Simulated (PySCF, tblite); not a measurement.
# C₃H₁₁GeNSi₂: geometry, infrared bands and NMR shifts

Wanted: the infrared bands and NMR shifts of C₃H₁₁GeNSi₂ (`C[C@@H](C#N)[Si@@H]([SiH3])[GeH3]`), by calculation.

The runs use tblite 0.8.0 and PySCF 2.14.0, with density-fitted response routines of our own; the level of theory stands in each step. All values are computed, except where a source is named. Atoms count from 0, in the outputs and in this text.

## 1. The molecule as given

18 atoms, charge 0, multiplicity 1; geometry from: force field or distance geometry start.

Bonds of the start (Å): C0–C1 1.52, C1–C2 1.46, C2–N3 1.15, C1–Si4 1.85, Si4–Si5 2.23, Si4–Ge6 2.31, C0–H7 1.09, C0–H8 1.11, C0–H9 1.11, C1–H10 1.12, Si4–H11 1.46, Si5–H12 1.47, Si5–H13 1.46, Si5–H14 1.46, Ge6–H15 1.57, Ge6–H16 1.56, Ge6–H17 1.55.

## 2. Geometry optimisation with GFN2-xTB

What the job is given:

```
{"job": {"kind": "relax", "xc": "GFN2-xTB", "basis": "xTB"}, "charge": 0, "multiplicity": 1}
C      1.364800    -0.914600    -1.221500
C      1.194400    -0.507100     0.227800
C      2.243500     0.429800     0.600200
N      3.047100     1.208400     0.879900
Si    -0.477100     0.260000     0.451400
Si    -0.713800     2.135600    -0.735500
Ge    -2.028100    -1.247000    -0.357700
H      2.291200    -1.490800    -1.298200
H      0.499900    -1.539100    -1.539800
H      1.420300     0.015000    -1.827000
H      1.305600    -1.405200     0.889800
H     -0.768900     0.469300     1.868000
H     -2.161800     2.332500    -0.930000
H     -0.092500     3.211500     0.039400
H     -0.087600     1.950500    -2.044500
H     -2.882600    -1.784100     0.845700
H     -1.241000    -2.471600    -0.915300
H     -2.922100    -0.646700    -1.474000
```

Started as:

```console
> OMP_NUM_THREADS=1 python probes_run.py task.json out
```

This one command runs all jobs of the session in turn.

What it wrote:

```text
step      E/eV     max force
  0    -551.37730    2.011
  1    -551.49998    2.213
  2    -551.48967    4.846
  3    -551.63184    0.791
  4    -551.67735    0.756
  5    -551.73663    1.088
  6    -551.76778    0.606
  7    -551.80619    0.456
  8    -551.83319    0.577
  9    -551.85227    0.505
 10    -551.86567    0.386
 11    -551.87458    0.295
 12    -551.88264    0.322
 13    -551.89101    0.326
 14    -551.89753    0.253
 15    -551.90178    0.195
 16    -551.90450    0.187
 17    -551.90637    0.151
 18    -551.90832    0.170
 19    -551.91030    0.139
 20    -551.91160    0.098
 21    -551.91232    0.079
 22    -551.91305    0.074
 23    -551.91417    0.120
 24    -551.91586    0.188
 25    -551.91784    0.206
 26    -551.91954    0.138
 27    -551.92084    0.085
 28    -551.92219    0.140
 29    -551.92383    0.175
 30    -551.92526    0.134
 31    -551.92627    0.073
 32    -551.92705    0.074
 33    -551.92787    0.102
 34    -551.92873    0.100
 35    -551.92939    0.060
 36    -551.92982    0.058
 37    -551.93018    0.076
 38    -551.93052    0.066
 39    -551.93077    0.039
 40    -551.93094    0.036
 41    -551.93112    0.051
 42    -551.93139    0.076
 43    -551.93174    0.078
 44    -551.93205    0.055
 45    -551.93220    0.022
 46    -551.93227    0.017
 47    -551.93233    0.023
 48    -551.93239    0.024
 49    -551.93245    0.015
 50    -551.93250    0.015
 51    -551.93255    0.020
 52    -551.93262    0.031
 53    -551.93270    0.029
 54    -551.93277    0.021
 55    -551.93282    0.019
 56    -551.93287    0.023
 57    -551.93294    0.028
 58    -551.93300    0.022
 59    -551.93306    0.019
 60    -551.93312    0.018
 61    -551.93320    0.031
 62    -551.93330    0.035
 63    -551.93340    0.023
 64    -551.93350    0.022
 65    -551.93361    0.027
 66    -551.93374    0.040
 67    -551.93390    0.040
 68    -551.93404    0.027
 69    -551.93415    0.022
 70    -551.93426    0.030
 71    -551.93441    0.042
 72    -551.93457    0.036
 73    -551.93469    0.022
 74    -551.93476    0.018
 75    -551.93480    0.020
 76    -551.93487    0.027
 77    -551.93497    0.032
 78    -551.93510    0.032
 79    -551.93522    0.027
 80    -551.93531    0.021
 81    -551.93538    0.020
 82    -551.93543    0.019
 83    -551.93550    0.021
 84    -551.93560    0.026
 85    -551.93572    0.029
 86    -551.93581    0.021
 87    -551.93586    0.017
 88    -551.93589    0.017
 89    -551.93595    0.027
 90    -551.93606    0.044
 91    -551.93627    0.050
 92    -551.93653    0.041
 93    -551.93670    0.026
 94    -551.93678    0.019
 95    -551.93683    0.032
 96    -551.93694    0.041
 97    -551.93715    0.045
 98    -551.93735    0.040
 99    -551.93758    0.043
100    -551.93786    0.052
101    -551.93822    0.060
102    -551.93855    0.058
103    -551.93798    0.088
104    -551.93890    0.031
105    -551.93901    0.030
106    -551.93955    0.105
107    -551.93980    0.099
108    -551.94029    0.065
109    -551.94064    0.039
110    -551.94076    0.025
111    -551.94084    0.029
112    -551.94093    0.026
113    -551.94101    0.028
114    -551.94111    0.031
115    -551.94127    0.053
116    -551.94150    0.074
117    -551.94175    0.064
118    -551.94191    0.030
119    -551.94200    0.022
120    -551.94206    0.029
121    -551.94217    0.027
122    -551.94228    0.028
123    -551.94240    0.032
124    -551.94248    0.027
125    -551.94254    0.016
126    -551.94259    0.015
127    -551.94264    0.020
128    -551.94271    0.024
129    -551.94280    0.034
130    -551.94293    0.041
131    -551.94309    0.042
132    -551.94327    0.045
133    -551.94343    0.033
134    -551.94358    0.026
135    -551.94364    0.059
136    -551.94385    0.041
137    -551.94399    0.027
138    -551.94420    0.018
139    -551.94426    0.019
140    -551.94434    0.023
141    -551.94443    0.024
142    -551.94457    0.024
143    -551.94472    0.025
144    -551.94480    0.028
145    -551.94495    0.024
146    -551.94506    0.022
147    -551.94520    0.017
148    -551.94528    0.017
149    -551.94535    0.015
150    -551.94539    0.014
151    -551.94544    0.014
152    -551.94550    0.016
153    -551.94557    0.021
154    -551.94564    0.017
155    -551.94569    0.016
156    -551.94574    0.016
157    -551.94580    0.017
158    -551.94584    0.017
159    -551.94589    0.016
160    -551.94596    0.021
161    -551.94605    0.023
162    -551.94619    0.032
163    -551.94632    0.034
164    -551.94642    0.026
165    -551.94651    0.019
166    -551.94657    0.019
167    -551.94662    0.017
168    -551.94670    0.016
169    -551.94676    0.018
170    -551.94686    0.024
171    -551.94700    0.029
172    -551.94717    0.027
173    -551.94731    0.025
174    -551.94741    0.024
175    -551.94749    0.021
176    -551.94755    0.018
177    -551.94760    0.016
178    -551.94765    0.015
179    -551.94769    0.013
180    -551.94773    0.012
181    -551.94776    0.012
182    -551.94779    0.011
183    -551.94782    0.012
184    -551.94785    0.013
185    -551.94789    0.015
186    -551.94792    0.015
187    -551.94796    0.017
188    -551.94801    0.025
189    -551.94810    0.026
190    -551.94826    0.028
191    -551.94840    0.024
192    -551.94851    0.029
193    -551.94862    0.024
194    -551.94873    0.028
195    -551.94886    0.026
196    -551.94896    0.035
197    -551.94906    0.032
198    -551.94911    0.019
199    -551.94915    0.013
200    -551.94917    0.013
201    -551.94920    0.016
202    -551.94923    0.016
203    -551.94926    0.014
204    -551.94930    0.013
205    -551.94933    0.013
206    -551.94936    0.014
207    -551.94938    0.013
208    -551.94940    0.013
209    -551.94943    0.017
210    -551.94947    0.016
211    -551.94951    0.061
212    -551.94959    0.026
213    -551.94965    0.025
214    -551.94959    0.043
215    -551.94972    0.019
216    -551.94974    0.014
217    -551.94979    0.014
218    -551.94982    0.014
219    -551.94988    0.020
220    -551.94990    0.020
221    -551.94995    0.016
222    -551.95000    0.018
223    -551.95006    0.021
224    -551.95013    0.020
225    -551.95019    0.017
226    -551.95025    0.015
227    -551.95030    0.019
228    -551.95037    0.021
229    -551.95046    0.022
230    -551.95057    0.029
231    -551.95069    0.032
232    -551.95084    0.032
233    -551.95099    0.038
234    -551.95115    0.031
235    -551.95127    0.027
236    -551.95134    0.029
237    -551.95138    0.034
238    -551.95144    0.020
239    -551.95151    0.014
240    -551.95156    0.016
241    -551.95160    0.023
242    -551.95165    0.019
243    -551.95170    0.020
244    -551.95178    0.021
245    -551.95188    0.024
246    -551.95196    0.022
247    -551.95206    0.028
248    -551.95219    0.027
249    -551.95227    0.034
250    -551.95239    0.033
251    -551.95252    0.032
252    -551.95266    0.033
253    -551.95278    0.025
254    -551.95289    0.024
255    -551.95297    0.022
256    -551.95292    0.055
257    -551.95311    0.029
258    -551.95318    0.025
259    -551.95332    0.019
260    -551.95336    0.018
261    -551.95338    0.025
262    -551.95343    0.010
```

Step by step: (not every step is listed) (the energy doesn't fall at every step)

```csv
step,energy from step 0 (eV),largest force (eV/Å)
0,0.0000,2.0112
1,-0.1227,2.2127
2,-0.1124,4.8464
3,-0.2545,0.7905
4,-0.3001,0.7557
5,-0.3593,1.0880
6,-0.3905,0.6055
7,-0.4289,0.4560
8,-0.4559,0.5766
32,-0.5498,0.0740
56,-0.5556,0.0226
80,-0.5580,0.0211
104,-0.5616,0.0311
128,-0.5654,0.0242
152,-0.5682,0.0162
176,-0.5702,0.0177
200,-0.5719,0.0132
224,-0.5728,0.0199
248,-0.5749,0.0269
257,-0.5758,0.0293
258,-0.5759,0.0253
259,-0.5760,0.0187
260,-0.5761,0.0182
261,-0.5761,0.0245
262,-0.5761,0.0099
```

Close pairs (by a distance rule), those that changed most:

```
   bond  before (Å)  after (Å)  change (Å)
Si4–Si5       2.232      2.330      +0.098
 C1–Si4       1.853      1.940      +0.087
Ge6–H15       1.571      1.499      -0.072
Ge6–H16       1.559      1.504      -0.055
Si4–Ge6       2.309      2.358      +0.049
Ge6–H17       1.551      1.502      -0.049
  C1–C2       1.455      1.427      -0.028
 C1–H10       1.121      1.096      -0.026
```

The next job starts from the end point, and lists it.

## 3. Harmonic vibrations with GFN2-xTB

What the job is given:

```
{"job": {"kind": "ir", "xc": "GFN2-xTB", "basis": "xTB"}, "charge": 0, "multiplicity": 1}
C      1.486252    -0.815036    -1.252022
C      1.197090    -0.509428     0.216999
C      2.141575     0.426148     0.735909
N      2.864186     1.214721     1.146169
Si    -0.578449     0.240375     0.435235
Si    -0.715853     2.262313    -0.714450
Ge    -2.027754    -1.455287    -0.330625
H      2.470180    -1.267006    -1.372668
H      0.739850    -1.510056    -1.639995
H      1.455773     0.096331    -1.847990
H      1.277340    -1.429398     0.806706
H     -0.746740     0.343075     1.896445
H     -1.689801     3.157067    -0.088170
H      0.578038     2.939257    -0.772492
H     -1.163493     2.028562    -2.093873
H     -3.358714    -1.511918     0.355909
H     -1.531754    -2.872360    -0.243394
H     -2.406485    -1.331043    -1.778870
```

What it wrote:

```text
mode    cm-1     km/mol
  1      37.4      4.24
  2      52.4      0.04
  3      70.7      2.24
  4      77.1      0.98
  5      82.1      5.31
  6     104.1      4.79
  7     131.6      4.17
  8     201.5      1.57
  9     232.0      1.93
 10     273.7     11.81
 11     314.6     14.84
 12     354.4     16.33
 13     362.7     19.71
 14     428.2     30.97
 15     452.6     22.78
 16     460.1      6.36
 17     481.7      4.71
 18     535.2      5.26
 19     581.5    343.53
 20     630.2    199.48
 21     669.0    141.64
 22     768.8    572.90
 23     795.1     71.39
 24     803.1    111.18
 25     819.2    562.77
 26     891.1    112.96
 27     896.9    135.12
 28     919.1     17.94
 29     986.1     13.02
 30    1080.5      0.24
 31    1089.0      4.13
 32    1158.6     29.56
 33    1266.9     10.60
 34    1412.8      4.51
 35    1486.8      2.86
 36    1501.9      5.42
 37    1920.3    241.02
 38    2004.4    482.17
 39    2028.0    427.96
 40    2148.6    264.54
 41    2208.6    311.70
 42    2254.8    262.27
 43    2275.7    244.72
 44    2388.0    307.01
 45    2911.5     17.83
 46    2986.4     31.57
 47    3013.9     32.66
 48    3022.6     15.54
```

Which atoms move in the most intense modes:

```csv
cm⁻¹,km/mol,atoms
582,343.5,H11 72 %
769,572.9,"H13 31 %, H12 26 %, H14 26 %"
819,562.8,"H16 30 %, H15 29 %, H17 27 %"
2004,482.2,"H17 51 %, H16 44 %"
2028,428.0,"H15 75 %, H17 18 %"
2149,264.5,H11 95 %
2209,311.7,H14 95 %
2388,307.0,"C2 60 %, N3 39 %"
```

## 4. NMR shieldings: PBE0/pcSseg-1

Settings changed since step 3:

```diff
@@ -1,2 +1,2 @@
-{"job": {"kind": "ir", "xc": "GFN2-xTB", "basis": "xTB"}, "charge": 0, "multiplicity": 1}
+{"job": {"kind": "nmr", "xc": "PBE0", "basis": "pcSseg-1"}, "charge": 0, "multiplicity": 1}
 C      1.486252    -0.815036    -1.252022
```

With the program's defaults for keys left out, this is: GIAO PBE0/pcSseg-1 NMR shielding, non-relativistic, gas phase.

What it wrote:

```text
coarse grid: 68096 points
cycle   1  E = -2830.5935247519  dE = -2.010e-01  |g| = 9.220e-01  |ddm| = 3.914e+00
cycle   2  E = -2830.4643803961  dE =  1.291e-01  |g| = 1.157e+00  |ddm| = 1.352e+00
cycle   3  E = -2830.6410663913  dE = -1.767e-01  |g| = 4.032e-01  |ddm| = 1.070e+00
cycle   4  E = -2830.6746414320  dE = -3.358e-02  |g| = 7.592e-02  |ddm| = 2.992e-01
cycle   5  E = -2830.6755460398  dE = -9.046e-04  |g| = 9.759e-03  |ddm| = 6.700e-02
cycle   6  E = -2830.6755670837  dE = -2.104e-05  |g| = 2.346e-03  |ddm| = 1.330e-02
cycle   7  E = -2830.6755684422  dE = -1.359e-06  |g| = 7.080e-04  |ddm| = 3.080e-03
final grid: 140600 points
cycle   8  E = -2830.6755616233  dE =  2.388e-08  |g| = 9.449e-04  |ddm| = 2.293e-03
cycle   9  E = -2830.6755612989  dE =  3.243e-07  |g| = 1.586e-03  |ddm| = 1.866e-03
cycle  10  E = -2830.6755617954  dE = -4.965e-07  |g| = 3.530e-04  |ddm| = 1.178e-03
cycle  11  E = -2830.6755618243  dE = -2.896e-08  |g| = 2.023e-05  |ddm| = 2.968e-04
cycle  12  E = -2830.6755618244  dE = -7.458e-11  |g| = 4.251e-06  |ddm| = 2.470e-05
converged SCF energy = -2830.6755618244

GIAO shielding tensors (ppm)
atom      isotropic    diamagn.    paramagn.     s11        s22        s33       span
  0 C      168.648     247.719     -79.071    156.559    164.445    184.941     28.383
  1 C      178.773     254.318     -75.545    171.547    174.039    190.733     19.186
  2 C       59.892     261.118    -201.225    -62.080    -53.483    295.241    357.322
  3 N      -30.432     340.725    -371.157   -197.485   -177.625    283.813    481.298
  4 Si     409.024     881.594    -472.570    370.008    393.872    463.192     93.184
  5 Si     464.175     880.696    -416.521    452.120    464.201    476.204     24.084
  6 Ge    1696.419    2757.956   -1061.537   1641.866   1695.643   1751.748    109.882
  7 H       29.902      28.344       1.558     24.966     26.897     37.844     12.878
  8 H       30.626      31.114      -0.488     24.421     31.601     35.855     11.434
  9 H       30.545      30.707      -0.162     26.252     30.180     35.202      8.950
 10 H       29.738      31.098      -1.360     25.251     28.252     35.711     10.460
 11 H       27.276      30.047      -2.771     23.585     25.293     32.951      9.366
 12 H       28.099      28.977      -0.878     24.529     25.385     34.382      9.854
 13 H       27.667      29.706      -2.039     23.467     26.597     32.936      9.469
 14 H       28.068      29.436      -1.368     24.402     26.652     33.152      8.750
 15 H       28.507      29.538      -1.031     21.733     22.421     41.366     19.633
 16 H       28.485      30.110      -1.624     21.462     23.614     40.380     18.918
 17 H       28.544      30.147      -1.603     21.775     23.643     40.215     18.440
```

It took 68 s on 1 thread of Intel Xeon at 2.70GHz, shared host; peak memory 0.9 GiB.

The references, computed at this level on geometries of the same kind, shield at (ppm): 1H TMS 31.72, 13C TMS 186.9, 29Si TMS 349.2, 15N NH3 267.7, 73Ge GeMe4 1331. Their shielding less the atom's gives the shift. The references are single molecules in the gas phase, so shifts against H2O, NH3, PH3, H3PO4 or CFCl3 are not on the usual liquid scales and can be off by tens of ppm. Atoms listed in one row are averaged.

```csv
atoms,environment,σ (ppm),δ (ppm)
C2,nitrile carbon,59.9,127.0
C0,methyl carbon,168.6,18.3
C1,"sp3 CH bonded to Si, α to a nitrile",178.8,8.2
H11,"hydrogen on a silicon bonded to C, Ge, Si",27.28,4.44
"H12, H13, H14",hydrogen on a silicon bonded to Si,27.94,3.77
"H15, H16, H17",hydrogen on a germanium bonded to Si,28.51,3.20
H10,"hydrogen on an sp3 CH bonded to Si, α to a nitrile",29.74,1.98
"H7, H8, H9",hydrogen on a methyl carbon,30.36,1.36
N3,nitrile nitrogen,-30.4,298.2
Si4,"silicon bonded to C, Ge, Si, H",409.0,-59.9
Si5,"silicon bonded to Si, 3 H",464.2,-115.0
Ge6,"germanium bonded to Si, 3 H",1696,-365
```

Charges from the same density, by scheme (e):

```csv
atoms,Mulliken,IAO,Hirshfeld,ESP fit
C0,-0.22,-0.40,-0.11,-0.35
C1,-0.59,-0.38,-0.08,-0.04
C2,0.12,0.13,0.08,0.33
N3,-0.25,-0.26,-0.24,-0.48
Si4,0.31,0.34,0.21,0.15
Si5,0.24,0.30,0.22,0.26
Ge6,-0.18,0.17,0.19,0.07
```

Mayer bond orders: C0–C1 1.01, C1–C2 1.01, C2–N3 3.04, C1–Si4 0.81, Si4–Si5 0.89, Si4–Ge6 0.88.

## 5. What came out

| quantity | value |
| --- | --- |
| strongest single infrared mode (GFN2-xTB) | 769 cm⁻¹, 573 km/mol |
| zero-point energy (GFN2-xTB) | 73.7 kcal/mol |
| 13C shifts against TMS (PBE0/pcSseg-1) | 127.0, 18.3, 8.2 ppm |
| 1H shifts against TMS (PBE0/pcSseg-1, means over atoms taken as alike) | 4.44, 3.77, 3.20, 1.98, 1.36 ppm |
| 15N shifts against NH3 (PBE0/pcSseg-1) | 298.2 ppm |
| 29Si shifts against TMS (PBE0/pcSseg-1) | -59.9, -115.0 ppm |
| 73Ge shifts against GeMe4 (PBE0/pcSseg-1) | -365 ppm |

What this shows: Over 262 steps the energy fell by 0.576 eV; of the close pairs, Si4–Si5 changed most, 2.232 to 2.330 Å. No mode is imaginary among the 48: a minimum at this level. The strongest single mode, at 769 cm⁻¹, has its largest shares on H13, H12 and H14 (the list is cut at 3 atoms). GFN2-xTB is a fitted tight-binding method: band positions and strengths are rough. Its intensities can rank the bands wrongly. At PBE0/pcSseg-1: The largest span, 481 ppm, is at N3, where the paramagnetic term is -371 ppm. Spin-orbit coupling is left out, which matters for shieldings and couplings at and beside the heavy atoms.
